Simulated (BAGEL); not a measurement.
# C2HCl2Si (SMILES C#C[Si](Cl)Cl): ROHF/6-31G(d) (density fitting with qzvpp-jkfit, spherical functions)

Aim: the vertical doublet–quartet gap of C2HCl2Si at ROHF/6-31G* (density fitting with qzvpp-jkfit, spherical functions), from 2 runs. 

Program for the calculation: BAGEL 1.2.2.

3 further runs of the same task are left out: 1 that didn't finish, 2 set aside as unsound or not needed.

## (1) The molecule

C2HCl2Si has 6 atoms, charge 0, and is taken as a doublet. SMILES: `C#C[Si](Cl)Cl`. Geometry: relaxed at PBE0-D4/def2-TZVP.

Bond lengths: C1–C2 1.208 Å, C2–Si3 1.804 Å, Si3–Cl4 2.043 Å, Si3–Cl5 2.043 Å, C1–H6 1.066 Å. Angles: C1–C2–Si3 172.9°, C2–Si3–Cl4 109.7°, C2–Si3–Cl5 109.7°, Cl4–Si3–Cl5 110.2°, C2–C1–H6 179.0°.

## (2) The energy at ROHF/6-31G(d) (density fitting with qzvpp-jkfit, spherical functions)

calc.json reads:

```json
{ "bagel" : [

{
  "title" : "molecule",
  "basis" : "6-31gs.json",
  "df_basis" : "qzvpp-jkfit",
  "angstrom" : true,
  "geometry" : [
    { "atom" : "C", "xyz" : [    1.324500,    0.483500,    1.111500 ] },
    { "atom" : "C", "xyz" : [    0.521500,    0.095400,    0.297200 ] },
    { "atom" : "Si", "xyz" : [   -0.504400,   -0.583800,   -1.021800 ] },
    { "atom" : "Cl", "xyz" : [   -1.914000,   -1.830600,   -0.226100 ] },
    { "atom" : "Cl", "xyz" : [   -1.406000,    0.937000,   -2.046300 ] },
    { "atom" : "H", "xyz" : [    2.020400,    0.834500,    1.839400 ] }
  ]
},
{
  "title" : "rohf",
  "nopen" : 1
},
{
  "title" : "print",
  "file" : "orbitals.molden",
  "orbitals" : true
}

]}
```

The basis set 6-31G* is read from a file made from the Basis Set Exchange's data (not shown).

Command:

```sh
$ BAGEL_NUM_THREADS=1 BAGEL calc.json > calc.out
```

Output:

```text
* using 1 threads per process

  ===============================================================
  ===============================================================

  *** Geometry ***

  { "atom" : "C", "xyz" : [      2.502942,      0.913683,      2.100431 ] },
  { "atom" : "C", "xyz" : [      0.985492,      0.180280,      0.561627 ] },
  { "atom" : "Si", "xyz" : [     -0.953178,     -1.103222,     -1.930922 ] },
  { "atom" : "Cl", "xyz" : [     -3.616936,     -3.459333,     -0.427267 ] },
  { "atom" : "Cl", "xyz" : [     -2.656955,      1.770673,     -3.866947 ] },
  { "atom" : "H", "xyz" : [      3.818003,      1.576976,      3.475962 ] },

  Number of auxiliary basis functions:      552

  Since a DF basis is specified, we compute 2- and 3-index integrals:
    o Being stored without compression. Storage requirement is 0.031 GB

  Number of basis functions:       84
  Number of electrons      :       61

    * METHOD: MOLECULE                             0.24

  *** Open-shell HF ***

  === Nuclear Repulsion ===
   293.7742620507

      * DIIS with orbital gradients will be used.

  === ROHF iteration (6-31gs.json) ===
      0      -1284.06360296          0.02558162           0.18
      1      -1284.17190549          0.01277946           0.17
      2      -1284.19298108          0.00737347           0.17
      3      -1284.20104328          0.00173757           0.17
      4      -1284.20184644          0.00069590           0.17
      5      -1284.20211814          0.00014631           0.17
      6      -1284.20219579          0.00003109           0.17
      7      -1284.20222076          0.00000883           0.17
      8      -1284.20222363          0.00000322           0.17
      9      -1284.20222442          0.00000130           0.17
     10      -1284.20222462          0.00000075           0.17
     11      -1284.20222469          0.00000040           0.17
     12      -1284.20222470          0.00000017           0.17
     13      -1284.20222471          0.00000008           0.18
     14      -1284.20222472          0.00000003           0.17
     15      -1284.20222472          0.00000001           0.17
     16      -1284.20222472          0.00000001           0.17
    * SCF iteration converged.

    * S^2 (ROHF) is 0.7500

    * Permanent dipole moment:
           (   -1.023644,    -0.080193,    -0.408357) a.u.

    * METHOD: ROHF                                 3.12

    * METHOD: PRINT                                0.01

  ===============================================================
```

It took 3.6 s on 1 thread of Intel Xeon 6975P-C (Granite Rapids), shared host; peak memory 0.15 GiB.

## (3) The quartet

input.json reads:

```json
{ "bagel" : [

{
  "title" : "molecule",
  "basis" : "6-31gs.json",
  "df_basis" : "qzvpp-jkfit",
  "angstrom" : true,
  "geometry" : [
    { "atom" : "C", "xyz" : [    1.324500,    0.483500,    1.111500 ] },
    { "atom" : "C", "xyz" : [    0.521500,    0.095400,    0.297200 ] },
    { "atom" : "Si", "xyz" : [   -0.504400,   -0.583800,   -1.021800 ] },
    { "atom" : "Cl", "xyz" : [   -1.914000,   -1.830600,   -0.226100 ] },
    { "atom" : "Cl", "xyz" : [   -1.406000,    0.937000,   -2.046300 ] },
    { "atom" : "H", "xyz" : [    2.020400,    0.834500,    1.839400 ] }
  ]
},
{ "title" : "rohf", "nopen" : 3 },
{ "title" : "print", "file" : "orbitals.molden", "orbitals" : true }

]}
```

The basis set 6-31G* is read from a file made from the Basis Set Exchange's data (not shown).

Command:

```sh
$ BAGEL_NUM_THREADS=1 BAGEL input.json > input.out
```

Output:

```text
* using 1 threads per process

  ===============================================================
  ===============================================================

  *** Geometry ***

  { "atom" : "C", "xyz" : [      2.502942,      0.913683,      2.100431 ] },
  { "atom" : "C", "xyz" : [      0.985492,      0.180280,      0.561627 ] },
  { "atom" : "Si", "xyz" : [     -0.953178,     -1.103222,     -1.930922 ] },
  { "atom" : "Cl", "xyz" : [     -3.616936,     -3.459333,     -0.427267 ] },
  { "atom" : "Cl", "xyz" : [     -2.656955,      1.770673,     -3.866947 ] },
  { "atom" : "H", "xyz" : [      3.818003,      1.576976,      3.475962 ] },

  Number of auxiliary basis functions:      552

  Since a DF basis is specified, we compute 2- and 3-index integrals:
    o Being stored without compression. Storage requirement is 0.031 GB

  Number of basis functions:       84
  Number of electrons      :       61

    * METHOD: MOLECULE                             0.24

  *** Open-shell HF ***

  === Nuclear Repulsion ===
   293.7742620507

      * DIIS with orbital gradients will be used.

  === ROHF iteration (6-31gs.json) ===
      0      -1283.91397157          0.02072276           0.17
      1      -1284.01278154          0.00919554           0.16
      2      -1284.03242262          0.00453256           0.16
      3      -1284.03729566          0.00105999           0.16
      4      -1284.03839569          0.00035934           0.16
      5      -1284.03863539          0.00017007           0.16
      6      -1284.03869104          0.00005415           0.16
      7      -1284.03871081          0.00002375           0.17
      8      -1284.03871361          0.00000704           0.17
      9      -1284.03871388          0.00000183           0.17
     10      -1284.03871354          0.00000075           0.17
     11      -1284.03871350          0.00000031           0.17
     12      -1284.03871348          0.00000015           0.17
     13      -1284.03871348          0.00000009           0.16
     14      -1284.03871348          0.00000006           0.16
     15      -1284.03871349          0.00000004           0.17
     16      -1284.03871349          0.00000002           0.17
     17      -1284.03871349          0.00000001           0.16
     18      -1284.03871349          0.00000001           0.17
    * SCF iteration converged.

    * S^2 (ROHF) is 3.7500

    * Permanent dipole moment:
           (   -1.206248,    -0.174352,    -0.602521) a.u.

    * METHOD: ROHF                                 3.32

    * METHOD: PRINT                                0.01

  ===============================================================
```

Run time: 3.9 s. Hardware: 1 thread of Intel Xeon 6975P-C (Granite Rapids), shared host; peak memory 0.15 GiB.

## (4) Results

Level: ROHF/6-31G* (density fitting with qzvpp-jkfit, spherical functions).

```
                                        quantity           value
                           doublet: total energy  -1284.20222 Eh
                          doublet: dipole moment          2.81 D
                                   doublet: ⟨S²⟩           0.750
                           quartet: total energy  -1284.03871 Eh
                          quartet: dipole moment          3.46 D
                                   quartet: ⟨S²⟩           3.750
vertical energy of the quartet above the doublet        4.449 eV
```

What this shows: At this shape the quartet lies 4.45 eV (429 kJ/mol) above the doublet.
